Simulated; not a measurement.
**At (hcp): from the first guess to the electronic structure**

Task: find the zero-pressure cell of At (hcp) and describe its electrons.

Computed with an electronic-structure code (DFT PBE, scalar-relativistic, plane waves, PAW, unless a step's input says otherwise).

3 further runs of the same task are left out: 1 that didn't finish, 2 set aside as unsound or not needed.

### Step 1. The structure to begin with

Symmetry: P6_3/mmc, No. 194, hexagonal system. The conventional cell has a = 4.366 Å, b = 4.366 Å, c = 7.132 Å, α = 90.00°, β = 90.00°, γ = 120.00°. At (site symmetry -6m2) has 12 At at 4.37 Å as nearest neighbours.

Structure file:

```cif
data_structure
_symmetry_space_group_name_H-M 'P6_3/mmc'
_symmetry_Int_Tables_number 194
_cell_length_a 4.3665
_cell_length_b 4.3665
_cell_length_c 7.1319
_cell_angle_alpha 90.000
_cell_angle_beta 90.000
_cell_angle_gamma 120.000
_cell_volume 117.76
loop_
_atom_site_label
_atom_site_type_symbol
_atom_site_symmetry_multiplicity
_atom_site_Wyckoff_symbol
_atom_site_fract_x
_atom_site_fract_y
_atom_site_fract_z
_atom_site_occupancy
At1 At 2 d 0.33333 0.66667 0.75000 1
```

### Step 2. At the starting volume (PBE, 6×6×4 mesh)

File input.yaml:

```yaml
crystal:
  lattice:
    - [4.3664730094, 0.0, 0.0]
    - [-2.1832365048, 3.7814765512, 0.0]
    - [0.0, 0.0, 7.1319059155]
  atoms:
    - { symbol: At, position: [0.3333333333, 0.6666666667, 0.75] }
    - { symbol: At, position: [0.6666666667, 0.3333333333, 0.25] }
basis:
  ecutwfc: 600
  ecutrho_ratio: 5
kpoints:
  mp_grid: { grid: [6, 6, 4] }
hamiltonian:
  xc: pbe
scf:
  occupations: { method: gaussian, width: 0.05 }
output:
  forces: true
  stress: true
  eigenvalues: true
```

Launch:

```sh
dft run input.yaml --threads 2 --pin off --max-ram 3072MiB --backend cpu --events-out ev --progress --plain --runs-dir out
```

What it wrote (excerpt; [...] marks lines left out):

```text
Warning: basis.ecutwfc = 600 eV is below the records' recommended 620 eV, and the density's cutoff is lower with it unless basis.ecutrho_ratio is high enough to keep the records' density cutoff: compare with a run at a higher cutoff
Warning: RAYON_NUM_THREADS=2 ignored (pool sized by the plan → 2); use --threads N
[...]
Pseudopotentials: kind: paw
Pseudopotential: At, paw, valence charge 25, recommended cutoff 620 eV (normal), At.paw
Functional definition: PBE
[...]
Crystal: 2 atoms, lattice volume = 117.760 Å³
Basis set: ecut = 600 eV, 3971 PW (Γ), exchange–correlation on 80×80×128 points (8 copies of the dense FFT grid, shifted against one another)
Bands: 30, of which v1, the nominal top of the filled ones, is band 25 counted from 1 (24 counted from 0)
Symmetry: 24 space group operations
Space group: P63/mmc (ITA 194), of the structure as read, at distance tolerance 4.9e-5 Å
k-points: 21 of 144
[...]
SCF iter   1: F=—  HF=-35507.931593 eV  |F-HF|=—  |Δ(HF+E_count)|=         —  Δρ=3.82e-3  dr2=3.73e-2  ethr=3.10e-3  ⟨swp⟩=6.0  Hψ=2553  notcnv=0
[...]
SCF iter   6: F=-35507.927066 eV  HF=-35507.927066 eV  |F-HF|=4.49e-9  |Δ(HF+E_count)|=   8.56e-7  Δρ=1.41e-6  dr2=1.69e-9  ethr=2.00e-10  ⟨swp⟩=8.8  Hψ=2839  notcnv=0
[...]
SCF converged after 6 iterations
Free energy (F): -35507.927066 eV
[...]
E sigma→0 (E₀):  -35507.920589 eV
Entropy (-TS):   -0.012954 eV (-6.477 meV/atom)
Fermi energy:    3.789529 eV
[...]
--- Forces (eV/Å), atoms counted from 1 ---
  atom   1  At     0.00000000     0.00000000    -0.00000000
  atom   2  At    -0.00000000    -0.00000000     0.00000000
[...]
--- Stress (GPa, compression-positive) ---
       -2.866385      -0.000000      -0.000000
       -0.000000      -2.866385      -0.000000
       -0.000000      -0.000000      -2.730902
  P = ⅓ Tr σ = -2.8212 GPa (-28.212 kbar)
--- Band table (eV; the first three rows and the last of 21) ---
[...]
```

It took 3.8 s on 2 threads of Intel Xeon Platinum 8488C (Sapphire Rapids), shared host; peak memory 0.52 GiB.

Read off: volume 58.880 Å³/atom, pressure -2.82 GPa, no gap.

### Step 3. Shape and atoms relaxed at this volume (PBE, 6×6×4 mesh)

input.yaml: that of step 2 with these lines changed.

```diff
@@ -2,4 +2,4 @@
   lattice:
-    - [4.3664730094, 0.0, 0.0]
-    - [-2.1832365048, 3.7814765512, 0.0]
+    - [4.3664730095, 1.0e-10, 0.0]
+    - [-2.1832365048, 3.7814765511, 0.0]
     - [0.0, 0.0, 7.1319059155]
@@ -21 +21,5 @@
   eigenvalues: true
+relax:
+  f_tol: 0.04
+  max_steps: 40
+  cell: { stress_tol: 0.4, fix: [volume] }
```

Launch:

```sh
dft run input.yaml --threads 2 --pin off --max-ram 3072MiB --backend cpu --events-out ev --progress --plain --runs-dir out
```

What it wrote (excerpt; [...] marks lines left out):

```text
Warning: basis.ecutwfc = 600 eV is below the records' recommended 620 eV, and the density's cutoff is lower with it unless basis.ecutrho_ratio is high enough to keep the records' density cutoff: compare with a run at a higher cutoff
Warning: RAYON_NUM_THREADS=2 ignored (pool sized by the plan → 2); use --threads N
[...]
[... 3 set-up lines as earlier in the session ...]
[...]
Crystal: 2 atoms, lattice volume = 117.760 Å³
[...]
  P = ⅓ Tr σ = -2.8212 GPa (-28.212 kbar)
--- Band table (eV; the first three rows and the last of 21) ---
[...]
--- Relaxed structure (1 steps of the walk, 1 accepted, 1 SCFs on fresh bases) ---
  F+E_penalty+E_count = -35507.92706581 eV   max|allowed force component| = 8.095e-18 eV/Å   (the final SCF, on the basis selected at the relaxed cell)
  cell:  # Å, volume = 117.7600 Å³
    - [4.36647300949071, 7.886749372230235e-11, 0.0]
    - [-2.183236504813656, 3.7814765511186117, 0.0]
    - [0.0, 0.0, 7.1319059155]
  atoms:
    - { symbol: At, position: [0.3333333333333333, 0.6666666666666667, 0.75] }
    - { symbol: At, position: [0.6666666666666665, 0.3333333333333333, 0.25] }
```

Run time: 9.6 s. Hardware: 2 threads of Intel Xeon Platinum 8488C (Sapphire Rapids), shared host; peak memory 0.54 GiB.

Relaxation path:

| step | energy from step 1 (meV/atom) | largest force component (eV/Å) | pressure (GPa) | volume (Å³/atom) |
| --- | --- | --- | --- | --- |
| 1 | 0.0 | 0.000 | -2.82 | 58.880 |
| 2 | 0.0 | 0.000 | -2.82 | 58.880 |

Step 1 is the start. Step 2 repeats the geometry before it on a plane-wave basis chosen anew for the final cell, which leaves the energy as it was.

This gives: volume 58.880 Å³/atom, pressure -2.82 GPa, no gap.

### Step 4. Volume 57.773 Å³/atom, shape and atoms relaxed (PBE, 6×6×4 mesh)

input.yaml: that of step 3 with these lines changed.

```diff
@@ -2,5 +2,5 @@
   lattice:
-    - [4.3664730095, 1.0e-10, 0.0]
-    - [-2.1832365048, 3.7814765511, 0.0]
-    - [0.0, 0.0, 7.1319059155]
+    - [4.3389244302, 1.0e-10, 0.0]
+    - [-2.1694622152, 3.7576187816, 0.0]
+    - [0.0, 0.0, 7.0869099026]
   atoms:
@@ -22,4 +22,4 @@
 relax:
-  f_tol: 0.04
+  f_tol: 0.01
   max_steps: 40
-  cell: { stress_tol: 0.4, fix: [volume] }
+  cell: { stress_tol: 0.1, fix: [volume] }
```

Launch:

```sh
dft run input.yaml --threads 2 --pin off --max-ram 3072MiB --backend cpu --events-out ev --progress --plain --runs-dir out
```

What it wrote (excerpt; [...] marks lines left out):

```text
Warning: basis.ecutwfc = 600 eV is below the records' recommended 620 eV, and the density's cutoff is lower with it unless basis.ecutrho_ratio is high enough to keep the records' density cutoff: compare with a run at a higher cutoff
Warning: RAYON_NUM_THREADS=2 ignored (pool sized by the plan → 2); use --threads N
[...]
[... 3 set-up lines as earlier in the session ...]
[...]
Crystal: 2 atoms, lattice volume = 115.545 Å³
[...]
  P = ⅓ Tr σ = -2.8569 GPa (-28.569 kbar)
--- Band table (eV; the first three rows and the last of 21) ---
[...]
--- Relaxed structure (1 steps of the walk, 1 accepted, 1 SCFs on fresh bases) ---
  F+E_penalty+E_count = -35507.96630801 eV   max|allowed force component| = 3.180e-18 eV/Å   (the final SCF, on the basis selected at the relaxed cell)
  cell:  # Å, volume = 115.5451 Å³
    - [4.338924430197621, 1.0773512175486992e-10, 0.0]
    - [-2.1694622151921115, 3.7576187815981927, 0.0]
    - [0.0, 0.0, 7.0869099026]
  atoms:
    - { symbol: At, position: [0.33333333333333326, 0.6666666666666666, 0.75] }
    - { symbol: At, position: [0.6666666666666666, 0.33333333333333337, 0.24999999999999997] }
```

It took 7 s on 2 threads of Intel Xeon Platinum 8488C (Sapphire Rapids), shared host; peak memory 0.54 GiB.

How the relaxation went:

| step | energy from step 1 (meV/atom) | largest force component (eV/Å) | pressure (GPa) | volume (Å³/atom) |
| --- | --- | --- | --- | --- |
| 1 | 0.0 | 0.000 | -2.86 | 57.773 |
| 2 | 0.0 | 0.000 | -2.86 | 57.773 |

Step 1 is the start. Step 2 repeats the geometry before it on a plane-wave basis chosen anew for the final cell, which leaves the energy as it was. The run keeps the 24 symmetry operations that it found, so it can't reach a distortion that breaks them.

Read off: volume 57.773 Å³/atom, pressure -2.86 GPa, a metal on this mesh.

### Step 5. Volume 54.884 Å³/atom, shape and atoms relaxed (PBE, 6×6×4 mesh)

input.yaml: that of step 4 with these lines changed.

```diff
@@ -2,5 +2,5 @@
   lattice:
-    - [4.3389244302, 1.0e-10, 0.0]
-    - [-2.1694622152, 3.7576187816, 0.0]
-    - [0.0, 0.0, 7.0869099026]
+    - [4.2653691283, 1.0e-10, 0.0]
+    - [-2.1326845643, 3.6939180216, 0.0]
+    - [0.0, 0.0, 6.9667695762]
   atoms:
@@ -22,4 +22,4 @@
 relax:
-  f_tol: 0.01
+  f_tol: 0.04
   max_steps: 40
-  cell: { stress_tol: 0.1, fix: [volume] }
+  cell: { stress_tol: 0.4, fix: [volume] }
```

Launch:

```sh
dft run input.yaml --threads 2 --pin off --max-ram 3072MiB --backend cpu --events-out ev --progress --plain --runs-dir out
```

What it wrote (excerpt; [...] marks lines left out):

```text
Warning: basis.ecutwfc = 600 eV is below the records' recommended 620 eV, and the density's cutoff is lower with it unless basis.ecutrho_ratio is high enough to keep the records' density cutoff: compare with a run at a higher cutoff
Warning: RAYON_NUM_THREADS=2 ignored (pool sized by the plan → 2); use --threads N
[...]
[... 3 set-up lines as earlier in the session ...]
[...]
Crystal: 2 atoms, lattice volume = 109.768 Å³
[...]
  P = ⅓ Tr σ = -2.9122 GPa (-29.122 kbar)
--- Band table (eV; the first three rows and the last of 21) ---
[...]
--- Relaxed structure (1 steps of the walk, 1 accepted, 1 SCFs on fresh bases) ---
  F+E_penalty+E_count = -35508.07048981 eV   max|allowed force component| = 3.180e-18 eV/Å   (the final SCF, on the basis selected at the relaxed cell)
  cell:  # Å, volume = 109.7679 Å³
    - [4.265369128314037, 1.3660246704507047e-10, 0.0]
    - [-2.13268456427532, 3.693918021569542, 0.0]
    - [0.0, 0.0, 6.9667695762]
  atoms:
    - { symbol: At, position: [0.3333333333333334, 0.6666666666666667, 0.75] }
    - { symbol: At, position: [0.6666666666666667, 0.3333333333333333, 0.25] }
```

Wall time 7.5 s (2 threads of Intel Xeon Platinum 8488C (Sapphire Rapids), shared host); peak memory 0.53 GiB.

Relaxation path:

| step | energy from step 1 (meV/atom) | largest force component (eV/Å) | pressure (GPa) | volume (Å³/atom) |
| --- | --- | --- | --- | --- |
| 1 | 0.0 | 0.000 | -2.91 | 54.884 |
| 2 | 0.0 | 0.000 | -2.91 | 54.884 |

Step 1 is the start. Step 2 repeats the geometry before it on a plane-wave basis chosen anew for the final cell, which leaves the energy as it was.

This gives: volume 54.884 Å³/atom, pressure -2.91 GPa, a metal on this mesh.

### Step 6. Stepping to 52.140 Å³/atom, shape and atoms relaxed (PBE, 6×6×4 mesh)

input.yaml: that of step 5 with these lines changed.

```diff
@@ -2,5 +2,5 @@
   lattice:
-    - [4.2653691283, 1.0e-10, 0.0]
-    - [-2.1326845643, 3.6939180216, 0.0]
-    - [0.0, 0.0, 6.9667695762]
+    - [4.1930607674, 1.0e-10, 0.0]
+    - [-2.0965303838, 3.6312971441, 0.0]
+    - [0.0, 0.0, 6.84866592]
   atoms:
```

Launch:

```sh
dft run input.yaml --threads 2 --pin off --max-ram 3072MiB --backend cpu --events-out ev --progress --plain --runs-dir out
```

What it wrote (excerpt; [...] marks lines left out):

```text
Warning: basis.ecutwfc = 600 eV is below the records' recommended 620 eV, and the density's cutoff is lower with it unless basis.ecutrho_ratio is high enough to keep the records' density cutoff: compare with a run at a higher cutoff
Warning: RAYON_NUM_THREADS=2 ignored (pool sized by the plan → 2); use --threads N
[...]
[... 3 set-up lines as earlier in the session ...]
[...]
Crystal: 2 atoms, lattice volume = 104.279 Å³
[...]
  P = ⅓ Tr σ = -2.8908 GPa (-28.908 kbar)
--- Band table (eV; the first three rows and the last of 21) ---
[...]
--- Relaxed structure (1 steps of the walk, 1 accepted, 1 SCFs on fresh bases) ---
  F+E_penalty+E_count = -35508.17011974 eV   max|allowed force component| = 4.626e-18 eV/Å   (the final SCF, on the basis selected at the relaxed cell)
  cell:  # Å, volume = 104.2795 Å³
    - [4.193060767382522, 1.0773490938027425e-10, 0.0]
    - [-2.096530383784562, 3.631297144111269, 0.0]
    - [0.0, 0.0, 6.84866592]
  atoms:
    - { symbol: At, position: [0.3333333333333333, 0.6666666666666666, 0.7499999999999999] }
    - { symbol: At, position: [0.6666666666666666, 0.33333333333333326, 0.24999999999999997] }
```

Run time: 8 s. Hardware: 2 threads of Intel Xeon Platinum 8488C (Sapphire Rapids), shared host; peak memory 0.53 GiB.

Step by step:

| step | energy from step 1 (meV/atom) | largest force component (eV/Å) | pressure (GPa) | volume (Å³/atom) |
| --- | --- | --- | --- | --- |
| 1 | 0.0 | 0.000 | -2.89 | 52.140 |
| 2 | 0.0 | 0.000 | -2.89 | 52.140 |

Step 1 is the start. Step 2 repeats the geometry before it on a plane-wave basis chosen anew for the final cell, which leaves the energy as it was.

This gives: volume 52.140 Å³/atom, pressure -2.89 GPa, no gap.

### Step 7. Next volume: 49.533 Å³/atom, shape and atoms relaxed (PBE, 6×6×4 mesh)

input.yaml: that of step 6 with these lines changed.

```diff
@@ -2,5 +2,5 @@
   lattice:
-    - [4.1930607674, 1.0e-10, 0.0]
-    - [-2.0965303838, 3.6312971441, 0.0]
-    - [0.0, 0.0, 6.84866592]
+    - [4.1219782087, 1.0e-10, 0.0]
+    - [-2.0609891044, 3.5697378425, 0.0]
+    - [0.0, 0.0, 6.7325644075]
   atoms:
```

Launch:

```sh
dft run input.yaml --threads 2 --pin off --max-ram 3072MiB --backend cpu --events-out ev --progress --plain --runs-dir out
```

What it wrote (excerpt; [...] marks lines left out):

```text
Warning: basis.ecutwfc = 600 eV is below the records' recommended 620 eV, and the density's cutoff is lower with it unless basis.ecutrho_ratio is high enough to keep the records' density cutoff: compare with a run at a higher cutoff
Warning: RAYON_NUM_THREADS=2 ignored (pool sized by the plan → 2); use --threads N
[...]
[... 3 set-up lines as earlier in the session ...]
[...]
Crystal: 2 atoms, lattice volume = 99.066 Å³
[...]
  P = ⅓ Tr σ = -2.7679 GPa (-27.679 kbar)
--- Band table (eV; the first three rows and the last of 21) ---
[...]
--- Relaxed structure (1 steps of the walk, 1 accepted, 1 SCFs on fresh bases) ---
  F+E_penalty+E_count = -35508.26249310 eV   max|allowed force component| = 2.024e-17 eV/Å   (the final SCF, on the basis selected at the relaxed cell)
  cell:  # Å, volume = 99.0655 Å³
    - [4.121978208682636, 7.886751425303251e-11, 0.0]
    - [-2.0609891044096194, 3.5697378425256034, 0.0]
    - [0.0, 0.0, 6.7325644075]
  atoms:
    - { symbol: At, position: [0.33333333333333326, 0.6666666666666665, 0.75] }
    - { symbol: At, position: [0.6666666666666666, 0.3333333333333333, 0.25] }
```

It took 7.3 s on 2 threads of Intel Xeon Platinum 8488C (Sapphire Rapids), shared host; peak memory 0.52 GiB.

The steps of the relaxation:

| step | energy from step 1 (meV/atom) | largest force component (eV/Å) | pressure (GPa) | volume (Å³/atom) |
| --- | --- | --- | --- | --- |
| 1 | 0.0 | 0.000 | -2.77 | 49.533 |
| 2 | 0.0 | 0.000 | -2.77 | 49.533 |

Step 1 is the start. Step 2 repeats the geometry before it on a plane-wave basis chosen anew for the final cell, which leaves the energy as it was.

Read off: volume 49.533 Å³/atom, pressure -2.77 GPa, no gap.

[end of part 1 of 3]
